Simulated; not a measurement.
# 3 C2H2 + 3 C2H4 in a periodic box: molecular dynamics, part 2 of 2

The plan is to see how the packed molecules move, order and perhaps react. The start is relaxed first. Runs: 270 steps of 0.75 fs under a Langevin thermostat at 350 K; 400 steps of 0.5 fs under a Langevin thermostat at 350 K. The molecules were packed at random to 0.591 g/cm³.

DFT PBE+D3(BJ), plane waves, PAW, scalar-relativistic, no spin polarisation. The steps go on from the part before.

### 7 Snapshots as a file

Positions (Å) and forces (eV/Å):

```xyz
30
Lattice="7.697 0.000 0.000 0.000 7.697 0.000 0.000 0.000 7.697" Properties=species:S:1:pos:R:3:forces:R:3 pbc="T T T" time_fs=67.5 T=357 dE=0.9277
C     0.334    6.402    6.527   -0.663   -0.083   -0.334
C     0.468    5.853    5.449    0.327    0.708    0.723
H     0.800    5.494    4.496   -0.098   -0.175   -0.064
H    -0.037    6.885    7.432    0.469   -0.414   -0.416
C     1.483    3.143    7.330   -0.264   -1.169   -0.397
C     0.769    2.287    6.856   -0.565    0.629   -0.219
H    -0.028    1.766    6.361    0.128   -0.195    0.117
H     2.355    3.569    7.724    0.666    0.824    0.513
C     5.726    4.215    0.198    0.568   -0.281    1.228
C     5.977    4.178    1.403   -0.478    0.079   -2.755
H     6.242    4.195    2.429   -0.002   -0.012    0.428
H     5.661    4.159   -0.901   -0.093    0.177    1.060
C     3.952    5.266    4.011   -0.434   -1.220    1.627
C     4.237    6.294    3.252    0.272   -2.067   -1.368
H     4.010    4.200    3.736    0.066    0.414   -0.552
H     3.641    5.347    5.044   -0.126    0.387    0.452
H     4.528    6.024    2.263    0.321    0.216   -1.059
H     4.236    7.295    3.475   -0.210    2.363    0.986
C     4.894    0.504    6.624   -0.127    1.745   -1.519
C     3.583    0.638    6.580   -2.184   -0.590    0.000
H     5.479    1.259    6.049    0.005   -0.618    0.532
H     5.354   -0.348    7.027    0.815   -1.011    0.767
H     2.979    1.385    6.053    0.817    0.368   -0.018
H     2.836   -0.063    7.009    0.827   -0.067    0.138
C    -0.294    0.711    2.208    0.620   -0.111    0.956
C     1.021    0.591    2.432    0.027    0.093    0.056
H    -0.684    0.653    1.196   -0.193    0.234    0.011
H    -0.981    0.857    3.041   -0.283   -0.122   -0.099
H     1.627    0.525    1.541    0.591   -0.185   -0.194
H     1.578    0.589    3.401   -0.801    0.085   -0.601
30
Lattice="7.697 0.000 0.000 0.000 7.697 0.000 0.000 0.000 7.697" Properties=species:S:1:pos:R:3:forces:R:3 pbc="T T T" time_fs=135.0 T=400 dE=1.4852
C     0.279    6.123    6.567    0.317   -0.526   -3.027
C     0.429    5.866    5.387   -0.265    0.703    2.411
H     0.782    5.767    4.418    0.273   -0.364   -1.470
H     0.167    6.378    7.552   -0.399    0.415    2.042
C     1.448    3.329    7.305   -1.341   -1.708    0.052
C     0.640    2.466    6.954    0.751    1.514    0.089
H    -0.188    1.910    6.511    0.668    0.078    0.277
H     2.093    3.967    7.889    0.040   -0.087   -0.409
C     5.758    4.164    0.365    1.030    0.123    1.349
C     6.019    4.319    1.569   -0.678   -0.007   -1.887
H     6.132    4.551    2.639   -0.123   -0.295   -0.988
H     5.828    3.996   -0.739   -0.303    0.233    1.522
C     3.930    4.992    4.093    0.687   -1.501   -0.789
C     3.676    6.140    3.452   -0.264    0.087    0.840
H     3.933    3.992    3.554   -0.154    1.053    0.485
H     4.337    4.912    5.127   -0.615    0.430   -0.498
H     3.373    6.228    2.383    0.240   -0.120    0.801
H     3.695    7.018    4.127    0.016    0.033   -0.822
C     4.745    0.630    6.275   -0.380   -1.184    0.878
C     3.466    0.523    6.567   -2.473   -1.516    1.236
H     4.847    1.284    5.417    1.487    0.102    0.026
H     5.370   -0.096    6.862    0.445    1.085   -1.167
H     2.676    1.068    6.104   -0.272    0.844   -0.779
H     2.919   -0.216    7.237    1.344    0.620   -0.164
C    -0.695    0.521    2.202    2.177    1.922   -0.730
C     0.659    0.637    2.436   -1.001   -1.615   -0.485
H    -1.173    1.288    1.554    0.004   -0.227    0.724
H    -1.332   -0.263    2.576    0.057   -0.556    0.079
H     1.379    1.433    2.113   -1.078   -0.474    0.001
H     1.159   -0.300    2.792   -0.192    0.936    0.403
30
Lattice="7.697 0.000 0.000 0.000 7.697 0.000 0.000 0.000 7.697" Properties=species:S:1:pos:R:3:forces:R:3 pbc="T T T" time_fs=202.5 T=398 dE=1.4628
C     0.027    6.122    6.281    0.185   -0.353   -2.392
C     0.083    5.829    5.097   -0.257    0.806    3.226
H     0.198    5.333    4.210    0.152   -0.788   -1.958
H     0.068    6.492    7.255   -0.126    0.379    1.197
C     1.357    3.071    7.378    0.389    0.470    0.504
C     0.317    2.458    7.336    1.207    0.393   -0.638
H    -0.417    1.825    6.955   -1.066   -0.711   -0.109
H     2.218    3.675    7.620   -0.167   -0.158   -0.178
C     5.767    4.147    0.629    0.188   -0.500   -0.914
C     5.956    4.423    1.786   -0.252    1.205    1.819
H     5.941    4.888    2.800    0.141   -0.793   -1.315
H     5.796    3.787   -0.389   -0.207    0.261    0.327
C     3.755    4.913    4.022    0.657    1.440    1.244
C     2.958    5.906    3.678   -1.709   -1.345   -2.561
H     3.861    4.015    3.475    0.152   -0.899   -0.585
H     4.404    5.155    4.852    0.323   -0.646    0.607
H     2.370    5.692    2.726    0.267    0.735    1.069
H     2.711    6.766    4.262    0.271    0.679    0.258
C     4.846    0.415    6.373   -0.738    1.050    0.065
C     3.580    0.062    6.722    0.465    0.228   -0.675
H     5.078    1.013    5.419   -0.281   -0.954    1.330
H     5.653    0.340    7.164   -0.763   -0.296   -1.170
H     2.593    0.189    6.242    0.819    0.350   -0.722
H     3.369   -0.487    7.612    0.400   -0.373    1.176
C    -0.855    0.527    1.924    0.549    0.637    1.422
C     0.361    0.896    2.374   -2.022    1.710   -2.696
H    -1.486    1.172    1.353   -0.179    0.710   -0.528
H    -1.421   -0.241    2.401   -0.101   -1.253    0.065
H     0.745    1.853    1.967    0.232   -0.654    0.420
H     0.959    0.236    2.882    1.472   -1.332    1.713
```

On run 1: Against a set 350 K the second half averages 429 K with a spread of 53 K (in equilibrium 30 atoms would scatter by about 52 K, over a far longer run). Over the second half H atoms stand 0.9 Å (root mean square) from where they began, and the farthest move is 2.2 Å.

### 8 Run 2

400 steps of 0.5 fs under a Langevin thermostat at 350 K, starting from the last frame of an earlier run, with new velocities.

Input file input.yaml:

```yaml
crystal:
  lattice:
    - [7.697002, 0.0, 0.0]
    - [0.0, 7.697002, 0.0]
    - [0.0, 0.0, 7.697002]
  atoms:
    - { symbol: C, position: [0.00352995, 0.79541345, 0.81602862] }
    - { symbol: C, position: [0.0107381, 0.75735165, 0.6622067] }
    - { symbol: H, position: [0.02577584, 0.69284908, 0.5469412] }
    - { symbol: H, position: [0.00884786, 0.84344596, 0.94258902] }
    - { symbol: C, position: [0.17632981, 0.39896404, 0.95862168] }
    - { symbol: C, position: [0.04120783, 0.31930137, 0.95310713] }
    - { symbol: H, position: [-0.05416907, 0.23708446, 0.90361973] }
    - { symbol: H, position: [0.2882023, 0.47751254, 0.98994711] }
    - { symbol: C, position: [0.74921599, 0.53885241, 0.08178672] }
    - { symbol: C, position: [0.77382496, 0.57459093, 0.23202651] }
    - { symbol: H, position: [0.7718414, 0.63505646, 0.36373744] }
    - { symbol: H, position: [0.75303449, 0.49207114, -0.05054519] }
    - { symbol: C, position: [0.48779781, 0.6383049, 0.52253671] }
    - { symbol: C, position: [0.38430222, 0.76737441, 0.4779154] }
    - { symbol: H, position: [0.50164868, 0.52165235, 0.45148388] }
    - { symbol: H, position: [0.57219454, 0.66977463, 0.63042257] }
    - { symbol: H, position: [0.30792944, 0.73954106, 0.35414111] }
    - { symbol: H, position: [0.35225574, 0.87906638, 0.55366442] }
    - { symbol: C, position: [0.62953851, 0.05392365, 0.82800502] }
    - { symbol: C, position: [0.46509101, 0.00802855, 0.87337997] }
    - { symbol: H, position: [0.6596834, 0.13158229, 0.7039876] }
    - { symbol: H, position: [0.73442128, 0.04413924, 0.9308216] }
    - { symbol: H, position: [0.33688853, 0.02462414, 0.81102317] }
    - { symbol: H, position: [0.43775662, -0.06325491, 0.98890641] }
    - { symbol: C, position: [-0.11102699, 0.06843651, 0.24993364] }
    - { symbol: C, position: [0.0469552, 0.11646775, 0.30848292] }
    - { symbol: H, position: [-0.19303906, 0.15231943, 0.17576822] }
    - { symbol: H, position: [-0.18456763, -0.03126691, 0.31188379] }
    - { symbol: H, position: [0.09677133, 0.24080362, 0.25552389] }
    - { symbol: H, position: [0.12460225, 0.03067046, 0.37440891] }
basis:
  ecutwfc: 420.0
kpoints:
  mp_grid: { grid: [1, 1, 1] }
hamiltonian:
  xc: pbe
  dispersion: d3bj
scf:
  occupations: { method: fermi_dirac, width: 0.05 }
  lower_state_search: "off"
md:
  timestep: 0.5
  n_steps: 400
  ensemble: nvt_langevin
  temperature: 350.0
  initial_velocities: maxwell_boltzmann
  seed: 148138
  friction: 0.005
```

Started as:

```
dft run input.yaml --threads 1 --pin off --max-ram 3072MiB --backend cpu --events-out ev --progress --plain --runs-dir out
```

Log, cut to the lines that bear on the results:

```text
Warning: md: disabling space-group detection — thermal motion breaks the input geometry's symmetry, so no spatial operation reduces the k-mesh or symmetrises the density; time reversal is kept, so that k and −k are solved as one point where they differ and the mesh holds both, and exact [...]
Warning: RAYON_NUM_THREADS=1 ignored (pool sized by the plan → 1); use --threads N
[...]
Pseudopotentials: kind: paw
Pseudopotential: C, paw, valence charge 4, recommended cutoff 420 eV (normal), C.paw
Pseudopotential: H, paw, valence charge 1, recommended cutoff 420 eV (normal), H.paw
Functional definition: PBE
[...]
Bands: 63, of which v1, the nominal top of the filled ones, is band 33 counted from 1 (32 counted from 0)
Symmetry: 1 space group operations
k-points: 1
[...]
SCF iter   1: F=—  HF=-3289.939311 eV  |F-HF|=—  |Δ(HF+E_count)|=         —  Δρ=3.16e-3  dr2=5.94e-2  ethr=1.77e-3  ⟨swp⟩=6.0  Hψ=290  notcnv=0  defer=7
[...]
md step     0: t =     0.00 fs  T =   338.3 K  F+E_penalty+E_count = -3289.94454699 eV  E_kin = 1.311989 eV  (10 SCF iters)
[...]
md step     1: t =     0.50 fs  T =   314.3 K  F+E_penalty+E_count = -3289.85527897 eV  E_kin = 1.218820 eV  (9 SCF iters)
[...]
SCF iter   4: F=—  HF=-3289.820770 eV  |F-HF|=—  |Δ(HF+E_count)|=   4.33e-5  Δρ=1.42e-4  dr2=9.21e-5  ethr=1.28e-6  ⟨swp⟩=3.0  Hψ=99  notcnv=0
```

### 9 The log goes on: dynamics from the last frame of the run before

Output, continued, cut to the lines that bear on the results:

```text
SCF iter   5: F=—  HF=-3289.820756 eV  |F-HF|=—  |Δ(HF+E_count)|=   1.37e-5  Δρ=5.01e-5  dr2=1.13e-5  ethr=1.40e-7  ⟨swp⟩=3.0  Hψ=102  notcnv=0
[...]
md step     2: t =     1.00 fs  T =   302.5 K  F+E_penalty+E_count = -3289.82075231 eV  E_kin = 1.172873 eV  (9 SCF iters)
[...]
md step    18: t =     9.00 fs  T =   395.1 K  F+E_penalty+E_count = -3290.21625155 eV  E_kin = 1.532043 eV  (6 SCF iters)
[...]
  atom   3  H      0.45327293     0.06685499    -0.06731071
  atom   4  H     -0.14231567     0.37775499    -0.27378529
  atom   5  C      1.86211283     0.36417128    -0.25245889
  atom   6  C     -1.17914437    -0.37718211    -0.03286005
  atom   7  H      0.10020552    -0.01073605     0.13257533
  atom   8  H     -0.67323192     0.01366641     0.21620660
[...]
--- MD trajectory: 400 steps, t = 0.0 → 200.0 fs ---
  final state: T = 422.9 K   F+E_penalty+E_count = -3290.09449185 eV   E_kin = 1.639744 eV
```

It took 9.3 min on 1 thread of Intel Xeon Platinum 8488C (Sapphire Rapids), shared host; peak memory 0.56 GiB.

### 10 What the atoms did

The trajectory, every 21 steps (energies from step 0); msd is the mean square displacement from the start, the centre of mass held:

| time (fs) | T (K) | potential energy change (meV/atom) | msd H (Å²) | msd C (Å²) |
| --- | --- | --- | --- | --- |
| 0.0 | 338 | 0.0 | 0.000 | 0.000 |
| 10.5 | 336 | -0.5 | 0.048 | 0.005 |
| 21.0 | 395 | -10.4 | 0.093 | 0.017 |
| 31.5 | 356 | -7.5 | 0.148 | 0.037 |
| 42.0 | 373 | -10.5 | 0.241 | 0.061 |
| 52.5 | 385 | -19.0 | 0.371 | 0.087 |
| 63.0 | 365 | -14.8 | 0.471 | 0.128 |
| 73.5 | 406 | -17.6 | 0.569 | 0.183 |
| 84.0 | 383 | -14.5 | 0.772 | 0.227 |
| 94.5 | 337 | -7.7 | 0.956 | 0.267 |
| 105.0 | 403 | -22.8 | 1.073 | 0.315 |
| 115.5 | 308 | -8.8 | 1.188 | 0.363 |
| 126.0 | 404 | -19.7 | 1.303 | 0.406 |
| 136.5 | 335 | -14.3 | 1.411 | 0.458 |
| 147.0 | 337 | -12.3 | 1.582 | 0.478 |
| 157.5 | 333 | -9.7 | 1.749 | 0.516 |
| 168.0 | 310 | -1.0 | 1.749 | 0.562 |
| 178.5 | 410 | -8.9 | 1.723 | 0.635 |
| 189.0 | 402 | -4.0 | 1.974 | 0.664 |
| 199.5 | 418 | -5.0 | 2.281 | 0.707 |
| 200.0 | 423 | -5.0 | 2.294 | 0.709 |

time (fs), T (K) and a bar:
```
      0.0        338 #########
      8.5        391 ####################
     17.5        363 ##############
     26.0        326 #######
     35.0        360 #############
     43.5        372 ################
     52.0        380 #################
     61.0        330 #######
     69.5        427 ###########################
     78.5        386 ##################
     87.0        420 #########################
     95.5        331 ########
    104.5        416 #########################
    113.0        331 ########
    121.5        345 ##########
    130.5        360 #############
    139.0        294 
    148.0        314 ####
    156.5        333 ########
    165.0        375 ################
    174.0        426 ###########################
    182.5        343 ##########
    191.5        443 ##############################
    200.0        423 ##########################
```

Pair distribution over the second half of the run:

| r (Å) | g H–H | g C–H | g C–C |
| --- | --- | --- | --- |
| 0.68 | 0.00 | 0.00 | 0.00 |
| 0.84 | 0.00 | 0.00 | 0.00 |
| 1.00 | 0.00 | 7.39 | 0.00 |
| 1.16 | 0.00 | 8.61 | 4.17 |
| 1.32 | 0.00 | 0.00 | 8.19 |
| 1.48 | 0.00 | 0.00 | 0.35 |
| 1.64 | 0.14 | 0.00 | 0.00 |
| 1.80 | 1.71 | 0.00 | 0.00 |
| 1.96 | 1.02 | 0.37 | 0.00 |
| 2.12 | 0.29 | 2.23 | 0.00 |
| 2.28 | 0.69 | 1.42 | 0.00 |
| 2.44 | 1.26 | 0.18 | 0.00 |
| 2.60 | 1.03 | 0.44 | 0.00 |
| 2.76 | 0.76 | 0.62 | 0.00 |
| 2.92 | 0.77 | 0.86 | 0.05 |
| 3.08 | 1.59 | 1.09 | 0.22 |
| 3.24 | 1.27 | 0.95 | 0.70 |
| 3.40 | 1.21 | 1.10 | 1.40 |
| 3.56 | 1.08 | 0.87 | 1.61 |
| 3.72 | 1.05 | 1.06 | 1.34 |

First peaks of g(r) (not always the tallest), and, where a minimum follows, the mean number of second-named atoms round a first-named one up to the next minimum:

| pair | peak (Å) | height | minimum (Å) | neighbours |
| --- | --- | --- | --- | --- |
| H–H | 1.88 | 1.8 | 2.12 | 0.8 |
| C–H | 1.08 | 14.3 | 1.32 | 1.5 |
| C–C | 1.24 | 8.7 | 1.56 | 1.0 |

### 11 Positions and forces

Positions (Å) and forces (eV/Å):

```xyz
30
Lattice="7.697 0.000 0.000 0.000 7.697 0.000 0.000 0.000 7.697" Properties=species:S:1:pos:R:3:forces:R:3 pbc="T T T" time_fs=66.5 T=334 dE=-0.2748
C     0.426    6.508    6.180   -0.879    0.692    1.211
C     0.082    5.851    5.223    0.577   -1.102   -0.762
H     0.076    5.088    4.427   -0.185    0.878    0.541
H     0.363    7.071    7.130    0.368   -0.509   -0.957
C     1.455    3.256    7.292   -1.113   -0.879   -0.147
C     0.591    2.426    7.170    0.557   -0.078   -0.092
H     0.014    1.549    7.025   -0.494   -0.170   -0.025
H     2.135    4.027    7.392    1.103    1.233    0.175
C     5.958    4.197    0.385    1.430   -0.806   -3.919
C     5.580    4.163    1.520   -0.451    0.509    0.586
H     5.087    4.481    2.395   -0.251   -0.111    0.946
H     6.383    4.021   -0.678   -0.918    0.569    2.415
C     3.397    4.954    4.292    0.873    1.358    0.837
C     3.132    5.879    3.400   -0.075    2.214    0.088
H     3.184    3.957    4.133   -0.476   -2.306   -0.274
H     3.905    5.239    5.220   -0.154   -0.133   -0.021
H     2.630    5.787    2.460   -0.330   -0.671   -0.674
H     3.326    6.948    3.630    0.142   -0.514    0.013
C     4.484    0.197    6.181    2.038   -1.128   -0.741
C     3.316    0.427    6.735   -1.153    2.333   -1.182
H     4.886    0.754    5.262   -0.509   -0.651    1.457
H     5.096   -0.661    6.587   -0.270    0.826   -0.661
H     2.740    1.317    6.358    0.243   -0.996    0.397
H     2.855   -0.119    7.526   -0.035   -0.514    0.740
C    -0.682    0.443    2.168   -0.838    0.246   -0.561
C     0.476    0.875    2.616    0.133    1.275   -2.285
H    -1.282    0.795    1.345    0.056    0.833   -0.435
H    -1.190   -0.356    2.632   -0.365   -1.254    0.842
H     1.100    1.623    2.127   -0.350    0.338   -0.093
H     0.986    0.287    3.269    1.324   -1.478    2.581
30
Lattice="7.697 0.000 0.000 0.000 7.697 0.000 0.000 0.000 7.697" Properties=species:S:1:pos:R:3:forces:R:3 pbc="T T T" time_fs=133.5 T=315 dE=-0.2795
C     0.291    6.652    6.390    0.666    1.227    2.543
C     0.061    6.164    5.321   -0.047   -0.136   -1.983
H    -0.003    5.946    4.248   -0.129   -0.150    1.023
H     0.544    7.119    7.383   -0.476   -0.856   -1.471
C     1.734    3.398    7.018    0.889    0.629   -0.301
C     0.786    2.692    6.795   -0.003    0.182    0.509
H    -0.100    2.127    6.852   -0.632   -0.494   -0.259
H     2.610    4.037    7.024   -0.328   -0.323    0.181
C     5.845    4.686    0.309   -0.541   -0.926    0.757
C     5.410    3.990    1.189   -0.228   -0.624    1.777
H     5.160    3.470    2.129    0.035    0.469   -0.983
H     6.243    5.035   -0.576    0.700    0.911   -1.448
C     2.722    5.199    4.254    1.785    1.222   -1.895
C     3.329    5.781    3.181   -0.914   -0.207    0.713
H     1.997    4.437    4.105   -0.739   -0.617   -0.057
H     3.006    5.448    5.252    0.176    0.132    0.726
H     2.958    5.581    2.183   -0.046   -0.361   -0.299
H     4.104    6.561    3.157   -0.166   -0.238    0.582
C     4.566   -0.142    6.197   -0.117   -1.304   -1.404
C     3.547    0.619    6.600    2.005   -1.256    1.309
H     4.712   -0.529    5.139   -0.058    1.057    0.946
H     5.204   -0.683    6.883    0.123    0.115    0.382
H     2.953    1.114    5.904   -1.405    0.857   -0.800
H     3.461    0.687    7.693   -0.471    0.603   -0.353
C    -0.612    0.225    2.422   -0.796   -0.816   -0.069
C     0.437    0.937    2.773   -0.273   -1.276   -0.590
H    -1.186    0.532    1.579   -0.746    0.467   -0.684
H    -0.949   -0.731    2.813    0.112   -0.023    0.430
H     0.734    1.646    2.085    0.498    2.277   -1.136
H     1.216    0.548    3.341    1.128   -0.539    1.852
30
Lattice="7.697 0.000 0.000 0.000 7.697 0.000 0.000 0.000 7.697" Properties=species:S:1:pos:R:3:forces:R:3 pbc="T T T" time_fs=200.0 T=423 dE=-0.1499
C     0.411    6.865    6.720    0.583   -0.709   -0.060
C    -0.007    6.723    5.588   -0.686    0.193    0.366
H    -0.684    6.659    4.751    0.453    0.067   -0.067
H     0.951    6.691    7.643   -0.142    0.378   -0.274
C     1.858    3.475    6.749    1.862    0.364   -0.253
C     0.752    3.028    6.848   -1.179   -0.377   -0.033
H    -0.263    2.681    6.869    0.100   -0.011    0.133
H     2.903    3.746    6.593   -0.673    0.014    0.216
C     5.718    4.378    0.114    0.423    0.883   -0.158
C     5.209    3.748    1.005    0.624    0.603   -1.293
H     4.567    3.219    1.596   -1.016   -1.313    1.478
H     6.201    5.126   -0.495    0.069   -0.354   -0.056
C     2.584    5.319    3.951    1.108    0.643   -1.905
C     3.393    5.570    2.889   -0.505   -0.777    0.825
H     1.821    4.565    3.941   -0.483   -0.301    0.034
H     2.659    5.995    4.775   -0.016    0.043    0.914
H     3.345    5.001    1.940    0.012    0.429    0.559
H     4.219    6.276    3.030   -0.237    0.121   -0.393
C     4.787   -0.109    6.576   -0.543    0.062    0.810
C     3.662    0.660    6.437    2.636   -1.733    0.858
H     5.014   -1.038    5.962   -0.370    1.433    0.298
H     5.499    0.029    7.438   -0.738   -0.095   -0.787
H     3.110    0.399    5.573   -1.291    0.275   -0.674
H     3.360    1.375    7.208    0.021    0.075   -0.555
C    -0.551    0.236    2.162    2.090   -0.145    1.412
C     0.468    0.897    2.805   -2.009   -2.550   -0.933
H    -0.660    0.135    1.091   -0.109    0.934   -0.361
H    -1.015   -0.610    2.642   -0.691   -0.101    0.598
H     1.141    1.393    2.198    1.292    1.731   -1.193
H     0.870    0.607    3.770   -0.585    0.218    0.495
```

On run 2: Against a set 350 K the second half averages 369 K with a spread of 49 K (in equilibrium 30 atoms would scatter by about 52 K, over a far longer run). Over the second half H atoms stand 1.3 Å (root mean square) from where they began, and the farthest move is 2.5 Å.

### 12 Outcome

This closing draws on all 2 parts.

```
                                    quantity                                    value
                     relaxation of the start                  8 moves, 1.042 eV lower
                               run 1: length                     270 steps of 0.75 fs
     run 1: temperature, first and last step                            338 and 398 K
             run 1: temperature, second half            mean 429 K, from 307 to 529 K
        run 1: potential energy, second half  +45 meV/atom from this run's first step
run 1: mean square displacement, second half                      H 0.890, C 0.290 Å²
                               run 2: length                      400 steps of 0.5 fs
     run 2: temperature, first and last step                            338 and 423 K
             run 2: temperature, second half            mean 369 K, from 289 to 509 K
        run 2: potential energy, second half  -11 meV/atom from this run's first step
run 2: mean square displacement, second half                        H 1.6, C 0.502 Å²
```

**Reading.** Mean temperatures of the second halves: 429 K, 369 K. In the last run: over the second half H atoms stand 1.3 Å (root mean square) from where they began, and the farthest move is 2.5 Å. Averages from a run of 200 fs with 30 atoms are rough. The nuclei move classically, without zero-point motion, which matters most for hydrogen.
